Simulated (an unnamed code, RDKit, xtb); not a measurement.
# C3H11BO2Si: which of the isomers drawn lies lowest?, part 2 of 3

Which of a sample of isomers of C3H11BO2Si is the most stable in the gas at 298.15 K, and what are its properties? The sample is small against all isomers, and the most stable one of this formula need not be in it.

xtb, the unnamed code and PySCF; isolated molecules.

**5. Relaxing the best candidates**

3 candidates are relaxed at B3LYP-D3(BJ)/def2-SVP (chosen among the lowest in one piece, one conformer a pattern, with other spins of them). The first, c896c:

input.yaml reads:

```yaml
crystal:
  periodic: [false, false, false]
  atoms:
    - {symbol: C, position_ang: [-0.210957, -0.944235, -3.898460]}
    - {symbol: C, position_ang: [-0.395996, -1.326022, -2.430643]}
    - {symbol: C, position_ang: [1.365765, 1.837680, -1.047351]}
    - {symbol: B, position_ang: [0.153015, -0.244740, -1.383403]}
    - {symbol: O, position_ang: [0.826367, 0.818169, -1.858010]}
    - {symbol: O, position_ang: [-0.052806, -0.400868, -0.060096]}
    - {symbol: Si, position_ang: [-0.636604, -1.194371, 1.208152]}
    - {symbol: H, position_ang: [0.842698, -0.794238, -4.116848]}
    - {symbol: H, position_ang: [-0.733212, -0.016181, -4.114782]}
    - {symbol: H, position_ang: [-0.597351, -1.722799, -4.554037]}
    - {symbol: H, position_ang: [-1.456338, -1.505205, -2.236031]}
    - {symbol: H, position_ang: [0.105222, -2.279643, -2.244526]}
    - {symbol: H, position_ang: [2.455818, 1.796089, -1.108470]}
    - {symbol: H, position_ang: [1.056422, 1.725780, -0.006259]}
    - {symbol: H, position_ang: [1.021125, 2.799495, -1.433020]}
    - {symbol: H, position_ang: [-1.318234, -2.430866, 0.817316]}
    - {symbol: H, position_ang: [0.531975, -1.479335, 2.041261]}
    - {symbol: H, position_ang: [-1.569034, -0.260693, 1.840854]}
basis:
  gaussian: {orbitals: def2-SVP}
hamiltonian: {xc: {name: B3LYP}, dispersion: d3bj}
scf: {lower_state_search: off}
relax: {f_tol: 0.006}
```

Started as:

```
$ dft run input.yaml --threads 4 --pin off --max-ram 7830MiB --events-out events.jsonl --progress --plain --runs-dir runs
```

Log:

```text
Warning: RAYON_NUM_THREADS=4 ignored (pool sized by the plan → 4); use --threads N
The last accepted step is kept in runs//last_step.txt (removed where the run ends without a failure and the disk answers)
Functional definition: B3LYP
  name "B3LYP"
  parameter a0 = 0.2
  parameter ax = 0.72
  parameter ac = 0.81
  exchange = (1 - a0 - ax)*slater_x + ax*b88_x + a0*exact_x
  correlation = (1 - ac)*vwn_rpa_c + ac*lyp_c
these checks for a lower state are left out or cut short: stability, starts, cluster_reference, orbital_swaps, neighbouring_geometries, increment
1718 factors; integrals over basis functions are off by at most 3.5e-4 eV
mean field evaluation 1: about -15921.8491 eV, gradient 7.7e1 eV
mean field evaluation 2: about -15911.0691 eV, gradient 1.1e2 eV
mean field evaluation 4: about -15934.2614 eV, gradient 4.7e0 eV
mean field evaluation 8: about -15934.3484 eV, gradient 1.4e-1 eV
mean field evaluation 16: about -15934.3484 eV, gradient 6.9e-6 eV
mean field -15934.34842919 eV, -585.5765040834 hartree, gradient 7.1e-6 eV, S^2 0.000000; 0 other end points of the search recorded, 0 dependent functions left out
the calculation of the forces begins
reference -15934.34874656 eV, -585.5765157467 hartree; 32, 32 occupied and 125, 125 virtual orbitals, 1718 factors
relax step   1: F+E_penalty+E_count = -15934.97963064 eV  Δ(F+E_penalty+E_count) = +0.000e0 eV  max|allowed force component| = 9.925e-1 eV/Å  Δτ_max = 0.0000 Å  (15 SCF iters, accepted)
these checks for a lower state are left out or cut short: stability, starts, cluster_reference, orbital_swaps, neighbouring_geometries, increment
1718 factors; integrals over basis functions are off by at most 3.8e-4 eV
mean field -15934.48952047 eV, -585.5816890924 hartree, gradient 1.3e-6 eV, S^2 0.000000; 0 other end points of the search recorded, 0 dependent functions left out
the calculation of the forces begins
reference -15934.48984006 eV, -585.5817008371 hartree; 32, 32 occupied and 125, 125 virtual orbitals, 1718 factors
relax step   2: F+E_penalty+E_count = -15935.11406591 eV  Δ(F+E_penalty+E_count) = -1.344e-1 eV  max|allowed force component| = 6.067e-1 eV/Å  Δτ_max = 0.1000 Å  (20 SCF iters, accepted)
these checks for a lower state are left out or cut short: stability, starts, cluster_reference, orbital_swaps, neighbouring_geometries, increment
1718 factors; integrals over basis functions are off by at most 3.8e-4 eV
mean field evaluation 32: about -15934.5118 eV, gradient 1.0e-6 eV
mean field -15934.51184235 eV, -585.5825094063 hartree, gradient 1.0e-6 eV, S^2 0.000000; 0 other end points of the search recorded, 0 dependent functions left out
the calculation of the forces begins
reference -15934.51216204 eV, -585.5825211547 hartree; 32, 32 occupied and 125, 125 virtual orbitals, 1718 factors
relax step   3: F+E_penalty+E_count = -15935.13406985 eV  Δ(F+E_penalty+E_count) = -2.000e-2 eV  max|allowed force component| = 2.458e-1 eV/Å  Δτ_max = 0.0316 Å  (21 SCF iters, accepted)
[... from here on, the SCF cycles and remarks between the steps are left out ...]
relax step   4: F+E_penalty+E_count = -15935.14828466 eV  Δ(F+E_penalty+E_count) = -1.421e-2 eV  max|allowed force component| = 9.856e-2 eV/Å  Δτ_max = 0.1246 Å  (19 SCF iters, accepted)
relax step   5: F+E_penalty+E_count = -15935.15403764 eV  Δ(F+E_penalty+E_count) = -5.753e-3 eV  max|allowed force component| = 2.990e-1 eV/Å  Δτ_max = 0.1951 Å  (20 SCF iters, accepted)
relax step   6: F+E_penalty+E_count = -15935.15785620 eV  Δ(F+E_penalty+E_count) = -3.819e-3 eV  max|allowed force component| = 2.170e-1 eV/Å  Δτ_max = 0.0226 Å  (20 SCF iters, accepted)
relax step   7: F+E_penalty+E_count = -15935.15934133 eV  Δ(F+E_penalty+E_count) = -1.485e-3 eV  max|allowed force component| = 4.088e-2 eV/Å  Δτ_max = 0.0261 Å  (21 SCF iters, accepted)
relax step   8: F+E_penalty+E_count = -15935.16041983 eV  Δ(F+E_penalty+E_count) = -1.079e-3 eV  max|allowed force component| = 1.667e-2 eV/Å  Δτ_max = 0.0266 Å  (20 SCF iters, accepted)
relax step   9: F+E_penalty+E_count = -15935.16062023 eV  Δ(F+E_penalty+E_count) = -2.004e-4 eV  max|allowed force component| = 1.343e-2 eV/Å  Δτ_max = 0.0187 Å  (21 SCF iters, accepted)
relax step  10: F+E_penalty+E_count = -15935.16072745 eV  Δ(F+E_penalty+E_count) = -1.072e-4 eV  max|allowed force component| = 1.242e-2 eV/Å  Δτ_max = 0.0200 Å  (20 SCF iters, accepted)
relax step  11: F+E_penalty+E_count = -15935.16078521 eV  Δ(F+E_penalty+E_count) = -5.776e-5 eV  max|allowed force component| = 8.119e-3 eV/Å  Δτ_max = 0.0127 Å  (13 SCF iters, accepted)
relax step  12: F+E_penalty+E_count = -15935.16085988 eV  Δ(F+E_penalty+E_count) = -7.467e-5 eV  max|allowed force component| = 1.667e-2 eV/Å  Δτ_max = 0.0265 Å  (20 SCF iters, accepted)
relax step  13: F+E_penalty+E_count = -15935.16089706 eV  Δ(F+E_penalty+E_count) = -3.719e-5 eV  max|allowed force component| = 2.238e-2 eV/Å  Δτ_max = 0.0177 Å  (20 SCF iters, accepted)
relax step  14: F+E_penalty+E_count = -15935.16095799 eV  Δ(F+E_penalty+E_count) = -6.093e-5 eV  max|allowed force component| = 1.770e-2 eV/Å  Δτ_max = 0.0094 Å  (13 SCF iters, accepted)
relax step  15: F+E_penalty+E_count = -15935.16101034 eV  Δ(F+E_penalty+E_count) = -5.235e-5 eV  max|allowed force component| = 8.635e-3 eV/Å  Δτ_max = 0.0128 Å  (13 SCF iters, accepted)
relax step  16: F+E_penalty+E_count = -15935.16105801 eV  Δ(F+E_penalty+E_count) = -4.767e-5 eV  max|allowed force component| = 9.054e-3 eV/Å  Δτ_max = 0.0187 Å  (13 SCF iters, accepted)
relax step  17: F+E_penalty+E_count = -15935.16115567 eV  Δ(F+E_penalty+E_count) = -9.766e-5 eV  max|allowed force component| = 1.953e-2 eV/Å  Δτ_max = 0.0626 Å  (19 SCF iters, accepted)
relax step  18: F+E_penalty+E_count = -15935.16122989 eV  Δ(F+E_penalty+E_count) = -7.421e-5 eV  max|allowed force component| = 1.819e-2 eV/Å  Δτ_max = 0.0088 Å  (13 SCF iters, accepted)
relax step  19: F+E_penalty+E_count = -15935.16096958 eV  Δ(F+E_penalty+E_count) = +2.603e-4 eV  max|allowed force component| = 1.021e-1 eV/Å  Δτ_max = 0.1453 Å  (18 SCF iters, rejected (line search))
relax step  20: F+E_penalty+E_count = -15935.16172425 eV  Δ(F+E_penalty+E_count) = -4.944e-4 eV  max|allowed force component| = 1.954e-2 eV/Å  Δτ_max = 0.0705 Å  (19 SCF iters, accepted)
relax step  21: F+E_penalty+E_count = -15935.16196061 eV  Δ(F+E_penalty+E_count) = -2.364e-4 eV  max|allowed force component| = 6.318e-2 eV/Å  Δτ_max = 0.0981 Å  (19 SCF iters, accepted)
relax step  22: F+E_penalty+E_count = -15935.16233910 eV  Δ(F+E_penalty+E_count) = -3.785e-4 eV  max|allowed force component| = 5.448e-2 eV/Å  Δτ_max = 0.0167 Å  (13 SCF iters, accepted)
relax step  23: F+E_penalty+E_count = -15935.16310873 eV  Δ(F+E_penalty+E_count) = -7.696e-4 eV  max|allowed force component| = 1.306e-2 eV/Å  Δτ_max = 0.0367 Å  (20 SCF iters, accepted)
relax step  24: F+E_penalty+E_count = -15935.16410892 eV  Δ(F+E_penalty+E_count) = -1.000e-3 eV  max|allowed force component| = 4.330e-2 eV/Å  Δτ_max = 0.1050 Å  (19 SCF iters, accepted)
relax step  25: F+E_penalty+E_count = -15935.16186864 eV  Δ(F+E_penalty+E_count) = +2.240e-3 eV  max|allowed force component| = 2.049e-1 eV/Å  Δτ_max = 0.1535 Å  (18 SCF iters, rejected (line search))
relax step  26: F+E_penalty+E_count = -15935.15512735 eV  Δ(F+E_penalty+E_count) = +8.982e-3 eV  max|allowed force component| = 2.819e-1 eV/Å  Δτ_max = 0.0768 Å  (20 SCF iters, rejected (line search))
relax step  27: F+E_penalty+E_count = -15935.16487988 eV  Δ(F+E_penalty+E_count) = -7.710e-4 eV  max|allowed force component| = 9.753e-3 eV/Å  Δτ_max = 0.0384 Å  (20 SCF iters, accepted)
relax step  28: F+E_penalty+E_count = -15935.16616902 eV  Δ(F+E_penalty+E_count) = -1.289e-3 eV  max|allowed force component| = 3.487e-2 eV/Å  Δτ_max = 0.0977 Å  (19 SCF iters, accepted)
relax step  29: F+E_penalty+E_count = -15935.16632634 eV  Δ(F+E_penalty+E_count) = -1.573e-4 eV  max|allowed force component| = 1.560e-1 eV/Å  Δτ_max = 0.1466 Å  (19 SCF iters, accepted)
relax step  30: F+E_penalty+E_count = -15935.16803411 eV  Δ(F+E_penalty+E_count) = -1.708e-3 eV  max|allowed force component| = 5.654e-2 eV/Å  Δτ_max = 0.0158 Å  (13 SCF iters, accepted)
relax step  31: F+E_penalty+E_count = -15935.16928961 eV  Δ(F+E_penalty+E_count) = -1.255e-3 eV  max|allowed force component| = 2.536e-2 eV/Å  Δτ_max = 0.0644 Å  (19 SCF iters, accepted)
relax step  32: F+E_penalty+E_count = -15935.16878028 eV  Δ(F+E_penalty+E_count) = +5.093e-4 eV  max|allowed force component| = 1.971e-1 eV/Å  Δτ_max = 0.1965 Å  (18 SCF iters, rejected (line search))
relax step  33: F+E_penalty+E_count = -15935.14275412 eV  Δ(F+E_penalty+E_count) = +2.654e-2 eV  max|allowed force component| = 6.034e-1 eV/Å  Δτ_max = 0.0983 Å  (19 SCF iters, rejected (line search))
relax step  34: F+E_penalty+E_count = -15935.17014630 eV  Δ(F+E_penalty+E_count) = -8.567e-4 eV  max|allowed force component| = 1.801e-2 eV/Å  Δτ_max = 0.0486 Å  (19 SCF iters, accepted)
relax step  35: F+E_penalty+E_count = -15935.17149497 eV  Δ(F+E_penalty+E_count) = -1.349e-3 eV  max|allowed force component| = 4.813e-2 eV/Å  Δτ_max = 0.0955 Å  (19 SCF iters, accepted)
relax step  36: F+E_penalty+E_count = -15935.17106848 eV  Δ(F+E_penalty+E_count) = +4.265e-4 eV  max|allowed force component| = 1.792e-1 eV/Å  Δτ_max = 0.1464 Å  (18 SCF iters, rejected (line search))
relax step  37: F+E_penalty+E_count = -15935.17268770 eV  Δ(F+E_penalty+E_count) = -1.193e-3 eV  max|allowed force component| = 3.339e-2 eV/Å  Δτ_max = 0.0712 Å  (19 SCF iters, accepted)
relax step  38: F+E_penalty+E_count = -15935.17362749 eV  Δ(F+E_penalty+E_count) = -9.398e-4 eV  max|allowed force component| = 3.307e-2 eV/Å  Δτ_max = 0.0730 Å  (19 SCF iters, accepted)
relax step  39: F+E_penalty+E_count = -15935.17396002 eV  Δ(F+E_penalty+E_count) = -3.325e-4 eV  max|allowed force component| = 1.135e-1 eV/Å  Δτ_max = 0.1100 Å  (19 SCF iters, accepted)
relax step  40: F+E_penalty+E_count = -15935.17464464 eV  Δ(F+E_penalty+E_count) = -6.846e-4 eV  max|allowed force component| = 5.962e-2 eV/Å  Δτ_max = 0.0101 Å  (13 SCF iters, accepted)
relax step  41: F+E_penalty+E_count = -15935.17527775 eV  Δ(F+E_penalty+E_count) = -6.331e-4 eV  max|allowed force component| = 7.030e-3 eV/Å  Δτ_max = 0.0302 Å  (20 SCF iters, accepted)
relax step  42: F+E_penalty+E_count = -15935.17570413 eV  Δ(F+E_penalty+E_count) = -4.264e-4 eV  max|allowed force component| = 1.196e-2 eV/Å  Δτ_max = 0.0675 Å  (19 SCF iters, accepted)
relax step  43: F+E_penalty+E_count = -15935.17559983 eV  Δ(F+E_penalty+E_count) = +1.043e-4 eV  max|allowed force component| = 7.156e-2 eV/Å  Δτ_max = 0.1054 Å  (19 SCF iters, rejected (line search))
relax step  44: F+E_penalty+E_count = -15935.17593619 eV  Δ(F+E_penalty+E_count) = -2.321e-4 eV  max|allowed force component| = 1.849e-2 eV/Å  Δτ_max = 0.0516 Å  (19 SCF iters, accepted)
relax step  45: F+E_penalty+E_count = -15935.17601206 eV  Δ(F+E_penalty+E_count) = -7.587e-5 eV  max|allowed force component| = 2.266e-2 eV/Å  Δτ_max = 0.0465 Å  (19 SCF iters, accepted)
relax step  46: F+E_penalty+E_count = -15935.17607066 eV  Δ(F+E_penalty+E_count) = -5.860e-5 eV  max|allowed force component| = 1.245e-2 eV/Å  Δτ_max = 0.0062 Å  (12 SCF iters, accepted)
relax step  47: F+E_penalty+E_count = -15935.17610327 eV  Δ(F+E_penalty+E_count) = -3.261e-5 eV  max|allowed force component| = 1.054e-2 eV/Å  Δτ_max = 0.0112 Å  (13 SCF iters, accepted)
relax step  48: F+E_penalty+E_count = -15935.17612718 eV  Δ(F+E_penalty+E_count) = -2.390e-5 eV  max|allowed force component| = 6.468e-3 eV/Å  Δτ_max = 0.0111 Å  (13 SCF iters, accepted)
these checks for a lower state are left out or cut short: stability, starts, cluster_reference, orbital_swaps, neighbouring_geometries, increment
1718 factors; integrals over basis functions are off by at most 6.0e-4 eV
mean field -15934.53669355 eV, -585.5834226710 hartree, gradient 9.5e-7 eV, S^2 0.000000; 0 other end points of the search recorded, 0 dependent functions left out
the calculation of the forces begins
reference -15934.53700673 eV, -585.5834341804 hartree; 32, 32 occupied and 125, 125 virtual orbitals, 1718 factors
relax step  49: F+E_penalty+E_count = -15935.17613751 eV  Δ(F+E_penalty+E_count) = -1.034e-5 eV  max|allowed force component| = 4.210e-3 eV/Å  Δτ_max = 0.0116 Å  (13 SCF iters, accepted)
Total energy: -15935.17645070 eV, -585.6069333126 hartree
Atom 0 at    -0.382360    -0.926585    -3.792920 Å, force    -0.000041     0.000191     0.000031 eV/Å
Atom 1 at    -0.528736    -1.182554    -2.290834 Å, force     0.001222    -0.000631     0.000002 eV/Å
Atom 2 at     1.579455     1.859074    -1.135511 Å, force    -0.000279    -0.000375    -0.000755 eV/Å
Atom 3 at     0.194425    -0.146768    -1.337969 Å, force    -0.001032     0.002873     0.000079 eV/Å
Atom 4 at     0.892658     0.878511    -1.887499 Å, force     0.001120    -0.000012     0.001066 eV/Å
Atom 5 at     0.134365    -0.256414     0.032967 Å, force    -0.002109    -0.004210    -0.001113 eV/Å
Atom 6 at    -0.600423    -1.333726     1.076386 Å, force     0.002789     0.002278    -0.002546 eV/Å
Atom 7 at     0.676711    -0.931402    -4.094628 Å, force     0.000062    -0.000046    -0.000007 eV/Å
Atom 8 at    -0.785112     0.060776    -4.068032 Å, force     0.000059     0.000008    -0.000047 eV/Å
Atom 9 at    -0.908201    -1.684993    -4.395123 Å, force     0.000018    -0.000044    -0.000021 eV/Å
Atom 10 at    -1.599607    -1.211825    -2.008382 Å, force    -0.000072     0.000301     0.000197 eV/Å
Atom 11 at    -0.154593    -2.193570    -2.035082 Å, force    -0.000324    -0.000055    -0.000041 eV/Å
Atom 12 at     2.661868     1.776614    -1.327551 Å, force     0.000088     0.000134    -0.000109 eV/Å
Atom 13 at     1.398411     1.750719    -0.055394 Å, force    -0.000020    -0.000002     0.000162 eV/Å
Atom 14 at     1.248164     2.858315    -1.460577 Å, force    -0.000138     0.000033     0.000132 eV/Å
Atom 15 at    -0.083078    -2.714166     0.854311 Å, force     0.000970    -0.001422     0.000601 eV/Å
Atom 16 at    -0.277627    -0.896691     2.459914 Å, force    -0.000089     0.000322     0.001569 eV/Å
Atom 17 at    -2.078446    -1.327300     0.881572 Å, force    -0.002224     0.000658     0.000799 eV/Å
Dipole moment:     0.025898     0.032617     0.191657 e Å
Checks for a lower state left out: stability, starts, cluster_reference, orbital_swaps, neighbouring_geometries, increment
```

It took 2.4 min on 4 threads of Arm Neoverse V1, shared host; peak memory 0.42 GiB.

Energy change by step (eV): 0.0000, -0.1344, -0.1544, -0.1687, -0.1744, -0.1782, -0.1797, -0.1808, -0.1810, -0.1811, -0.1812, -0.1812, -0.1813, -0.1813, -0.1814, -0.1814, -0.1815, -0.1816, -0.1813, -0.1821, -0.1823, -0.1827, -0.1835, -0.1845, -0.1822, -0.1755, -0.1852, -0.1865, -0.1867, -0.1884.

After the run. Some bond lengths: C1–C2 1.531 Å, C2–B4 1.582 Å, C3–O5 1.414 Å, B4–O5 1.357 Å, B4–O6 1.377 Å, O6–Si7 1.670 Å, C1–H8 1.101 Å, C1–H9 1.101 Å, C1–H10 1.102 Å, C2–H11 1.108 Å, C2–H12 1.108 Å, C3–H13 1.102 Å, C3–H14 1.101 Å, C3–H15 1.102 Å, Si7–H16 1.491 Å, Si7–H17 1.486 Å. Some angles: C1–C2–B4 116.0°, C2–B4–O5 119.1°, C2–B4–O6 121.8°, O5–B4–O6 119.1°, C3–O5–B4 124.0°, B4–O6–Si7 133.8°, C1–C2–H11 110.3°, C1–C2–H12 110.3°, B4–C2–H11 107.8°, B4–C2–H12 107.7°.

**6. Ranking at B3LYP-D3(BJ)/def2-SVP**

```
 label     spin  r2SCAN-D4/def2-SVP (kcal/mol)  B3LYP-D3(BJ)/def2-SVP, relaxed (kcal/mol)     time
 c896c  singlet                            0.0                                        0.0  2.4 min
 c903b  singlet                            1.3                                        1.2     48 s
c903bt  triplet                          115.9                                       96.3  3.5 min
```

c896c: Some bond lengths: C1–C2 1.531 Å, C2–B4 1.582 Å, C3–O5 1.414 Å, B4–O5 1.357 Å, B4–O6 1.377 Å, O6–Si7 1.670 Å, C1–H8 1.101 Å, C1–H9 1.101 Å, C1–H10 1.102 Å, C2–H11 1.108 Å, C2–H12 1.108 Å, C3–H13 1.102 Å, C3–H14 1.101 Å, C3–H15 1.102 Å, Si7–H16 1.491 Å, Si7–H17 1.486 Å. Some angles: C1–C2–B4 116.0°, C2–B4–O5 119.1°, C2–B4–O6 121.8°, O5–B4–O6 119.1°, C3–O5–B4 124.0°, B4–O6–Si7 133.8°, C1–C2–H11 110.3°, C1–C2–H12 110.3°, B4–C2–H11 107.8°, B4–C2–H12 107.7°.

c903b: Some bond lengths: B4–O5 1.344 Å, C3–O6 1.410 Å, C1–Si7 1.867 Å, C2–Si7 1.860 Å, O5–Si7 1.696 Å, O6–Si7 1.660 Å, B4–H8 1.211 Å, B4–H9 1.215 Å, C1–H10 1.102 Å, C1–H11 1.102 Å, C1–H12 1.102 Å, C2–H13 1.102 Å, C2–H14 1.101 Å, C2–H15 1.101 Å, C3–H16 1.105 Å, C3–H17 1.106 Å. Some angles: B4–O5–Si7 135.9°, C3–O6–Si7 125.8°, C1–Si7–C2 114.2°, C1–Si7–O5 105.7°, C1–Si7–O6 111.7°, C2–Si7–O5 111.6°, C2–Si7–O6 106.8°, O5–Si7–O6 106.6°, O5–B4–H8 118.5°, O5–B4–H9 120.6°.

c903bt: Some bond lengths: B4–O5 1.354 Å, C3–O6 1.411 Å, C1–Si7 1.869 Å, C2–Si7 1.857 Å, O5–Si7 1.698 Å, O6–Si7 1.659 Å, B4–H8 1.303 Å, B4–H9 1.303 Å, C1–H10 1.102 Å, C1–H11 1.102 Å, C1–H12 1.102 Å, C2–H13 1.101 Å, C2–H14 1.101 Å, C2–H15 1.101 Å, C3–H16 1.105 Å, C3–H17 1.106 Å. Some angles: B4–O5–Si7 135.7°, C3–O6–Si7 126.8°, C1–Si7–C2 114.6°, C1–Si7–O5 107.0°, C1–Si7–O6 111.8°, C2–Si7–O5 106.6°, C2–Si7–O6 107.1°, O5–Si7–O6 109.5°, O5–B4–H8 116.5°, O5–B4–H9 116.5°.

**7. Vibrations and thermal terms**

The lowest few in one piece go on as finalists. In this search the thermal terms come from GFN2-xTB at its own nearest minimum. The first, c896c:

start.xyz reads:

```xyz
18
c896c
C     -0.382360    -0.926585    -3.792920
C     -0.528736    -1.182554    -2.290834
C      1.579455     1.859074    -1.135511
B      0.194425    -0.146768    -1.337969
O      0.892658     0.878511    -1.887499
O      0.134365    -0.256414     0.032967
Si    -0.600423    -1.333726     1.076386
H      0.676711    -0.931402    -4.094628
H     -0.785112     0.060776    -4.068032
H     -0.908201    -1.684993    -4.395123
H     -1.599607    -1.211825    -2.008382
H     -0.154593    -2.193570    -2.035082
H      2.661868     1.776614    -1.327551
H      1.398411     1.750719    -0.055394
H      1.248164     2.858315    -1.460577
H     -0.083078    -2.714166     0.854311
H     -0.277627    -0.896691     2.459914
H     -2.078446    -1.327300     0.881572
```

Started as:

```
$ xtb start.xyz --gfn 2 --ohess tight
```

Log, shortened:

```text
[...]
         ::                     SUMMARY                     ::
         :::::::::::::::::::::::::::::::::::::::::::::::::::::
         :: total energy             -23.270796696867 Eh    ::
         :: gradient norm              0.000109880283 Eh/a0 ::
         :: HOMO-LUMO gap              5.832384959170 eV    ::
         ::.................................................::
         :: SCC energy               -23.509296734892 Eh    ::
         :: -> isotropic ES            0.079223571563 Eh    ::
         :: -> anisotropic ES          0.003694662957 Eh    ::
         :: -> anisotropic XC          0.004277233747 Eh    ::
         :: -> dispersion             -0.010729213260 Eh    ::
         :: repulsion energy           0.238500038025 Eh    ::
         :: add. restraining           0.000000000000 Eh    ::
         :: total charge              -0.000000000000 e     ::
         :::::::::::::::::::::::::::::::::::::::::::::::::::::
[...]
          | TOTAL ENERGY              -23.270796696871 Eh   |
          | TOTAL ENTHALPY            -23.121261616822 Eh   |
          | TOTAL FREE ENERGY         -23.168639022976 Eh   |
          | GRADIENT NORM               0.000109838784 Eh/α |
[...]
```

**8. Zero-point energy and free-energy terms**

As xtb prints them, at 298.15 K, with its own treatment of low modes:

```
 label          SMILES     spin  lowest mode (cm⁻¹)  zero-point (kcal/mol)  G − E (kcal/mol)
 c896c  CCB(OC)O[SiH3]  singlet                 26i                   86.8              64.1
 c903b  BO[Si](C)(C)OC  singlet                  47                   87.8              63.8
c903bt  BO[Si](C)(C)OC  triplet                  50                   85.0              60.6
```

c896c keeps an imaginary mode, a small one that points to a nearly free motion; the harmonic terms are rough for it.

(Continued in part 3 of 3.)
